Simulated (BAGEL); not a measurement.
**HF/STO-3G (density fitting with qzvpp-jkfit) run of AlF3 (SMILES [F][Al]([F])[F])**

Aim: the energy change on altering one bond length of AlF3 at HF/STO-3G (density fitting with qzvpp-jkfit), from 2 runs. 

The results are computed with BAGEL 1.2.2.

1 further run of the same task is left out (set aside as unsound or not needed).

### Step 1. Starting point

The species is AlF3 (4 atoms), meant as a singlet with charge 0. SMILES: `[F][Al]([F])[F]`. Geometry: a GFN2-xTB relaxation, a rough one for these elements and not checked as a minimum.

Bond lengths: Al1–F2 1.631 Å, Al1–F3 1.631 Å, Al1–F4 1.631 Å. Angles: F2–Al1–F3 120.0°, F2–Al1–F4 120.0°, F3–Al1–F4 120.0°.

### Step 2. The energy at HF/STO-3G (density fitting with qzvpp-jkfit)

job.json reads:

```json
{ "bagel": [

{
  "title": "molecule",
  "basis": "sto-3g",
  "df_basis": "qzvpp-jkfit",
  "angstrom": true,
  "geometry": [
    { "atom": "Al", "xyz": [   -0.000200,   -0.000290,   -0.001260 ] },
    { "atom": "F", "xyz": [    1.630840,   -0.027090,    0.013490 ] },
    { "atom": "F", "xyz": [   -0.791540,    1.425990,   -0.016640 ] },
    { "atom": "F", "xyz": [   -0.839100,   -1.398610,    0.004400 ] }
  ]
},
{
  "title": "hf"
},
{
  "title": "print",
  "file": "orbitals.molden",
  "orbitals": true
}

]}
```

Command:

```bash
$ BAGEL_NUM_THREADS=1 BAGEL job.json > job.out
```

The program printed:

```text
* using 1 threads per process

  ===============================================================
  ===============================================================

  *** Geometry ***

  { "atom" : "Al", "xyz" : [     -0.000378,     -0.000548,     -0.002381 ] },
  { "atom" : "F", "xyz" : [      3.081841,     -0.051193,      0.025492 ] },
  { "atom" : "F", "xyz" : [     -1.495794,      2.694731,     -0.031445 ] },
  { "atom" : "F", "xyz" : [     -1.585669,     -2.642990,      0.008315 ] },

  Number of auxiliary basis functions:      359

  Since a DF basis is specified, we compute 2- and 3-index integrals:
    o Being stored without compression. Storage requirement is 0.002 GB

  Number of basis functions:       24
  Number of electrons      :       40

    * METHOD: MOLECULE                             0.06

  *** RHF ***

  === Nuclear Repulsion ===
   159.3952553357

      * DIIS with orbital gradients will be used.

  === RHF iteration (sto-3g) ===
      0       -533.12241399          0.02395745           0.01
      1       -533.24513462          0.00409512           0.01
      2       -533.24783480          0.00068778           0.01
      3       -533.24800422          0.00014777           0.01
      4       -533.24801274          0.00002765           0.01
      5       -533.24801300          0.00000333           0.01
      6       -533.24801300          0.00000047           0.01
      7       -533.24801300          0.00000004           0.01
      8       -533.24801300          0.00000001           0.01
    * SCF iteration converged.

    * Permanent dipole moment:
           (    0.000813,     0.001184,     0.004576) a.u.

    * METHOD: HF                                   0.11

    * METHOD: PRINT                                0.00

  ===============================================================
```

Run time: 0.34 s. Hardware: 1 thread of Arm Neoverse V2, shared host.

### Step 3. The distorted shape at the same level

input.json reads:

```json
{ "bagel" : [

{
  "title" : "molecule",
  "basis" : "sto-3g",
  "df_basis" : "qzvpp-jkfit",
  "angstrom" : true,
  "geometry" : [
    { "atom" : "Al", "xyz" : [       0.125650,       0.209483,      -0.002109 ] },
    { "atom" : "F", "xyz" : [       1.756690,       0.182683,       0.012641 ] },
    { "atom" : "F", "xyz" : [      -0.665690,       1.635763,      -0.017489 ] },
    { "atom" : "F", "xyz" : [      -0.839100,      -1.398610,       0.004400 ] }
  ]
},

{ "title" : "hf" },

{ "title" : "print", "file" : "orbitals.molden", "orbitals" : true }

]}
```

Command:

```bash
$ BAGEL_NUM_THREADS=1 BAGEL input.json > input.out
```

The program printed:

```text
* using 1 threads per process

  ===============================================================
  ===============================================================

  *** Geometry ***

  { "atom" : "Al", "xyz" : [      0.237444,      0.395865,     -0.003985 ] },
  { "atom" : "F", "xyz" : [      3.319663,      0.345221,      0.023888 ] },
  { "atom" : "F", "xyz" : [     -1.257972,      3.091144,     -0.033049 ] },
  { "atom" : "F", "xyz" : [     -1.585669,     -2.642990,      0.008315 ] },

  Number of auxiliary basis functions:      359

  Since a DF basis is specified, we compute 2- and 3-index integrals:
    o Being stored without compression. Storage requirement is 0.002 GB

  Number of basis functions:       24
  Number of electrons      :       40

    * METHOD: MOLECULE                             0.06

  *** RHF ***

  === Nuclear Repulsion ===
   152.3026875558

      * DIIS with orbital gradients will be used.

  === RHF iteration (sto-3g) ===
      0       -533.05128784          0.02624779           0.01
      1       -533.20275788          0.00544032           0.01
      2       -533.20785299          0.00098821           0.01
      3       -533.20822497          0.00021037           0.01
      4       -533.20824253          0.00004026           0.01
      5       -533.20824317          0.00000721           0.01
      6       -533.20824319          0.00000158           0.01
      7       -533.20824319          0.00000058           0.01
      8       -533.20824319          0.00000013           0.01
      9       -533.20824319          0.00000003           0.01
     10       -533.20824319          0.00000001           0.01
    * SCF iteration converged.

    * Permanent dipole moment:
           (   -0.105788,    -0.176506,     0.005132) a.u.

    * METHOD: HF                                   0.12

    * METHOD: PRINT                                0.00

  ===============================================================
```

It took 0.34 s on 1 thread of Arm Neoverse V2, shared host.

### Step 4. Summary of results

Level: HF/STO-3G (density fitting with qzvpp-jkfit).

| quantity | value |
| --- | --- |
| first shape: total energy | -533.24801 Eh |
| first shape: dipole moment | 0.01 D |
| first shape: HOMO energy | -10.28 eV |
| first shape: LUMO energy | 10.03 eV |
| first shape: HOMO–LUMO gap | 20.31 eV |
| distorted shape: total energy | -533.20824 Eh |
| distorted shape: dipole moment | 0.52 D |
| distorted shape: HOMO energy | -9.28 eV |
| distorted shape: LUMO energy | 9.42 eV |
| distorted shape: HOMO–LUMO gap | 18.71 eV |
| energy change with the Al1–F4 bond stretched from 1.631 to 1.875 Å | 1.082 eV |

**Reading.** With the Al1–F4 bond stretched from 1.631 to 1.875 Å the energy rises by 1.08 eV (25 kcal/mol). The first shape isn't relaxed at this level, so the change isn't measured from a minimum. The minimal basis adds a large error of its own.
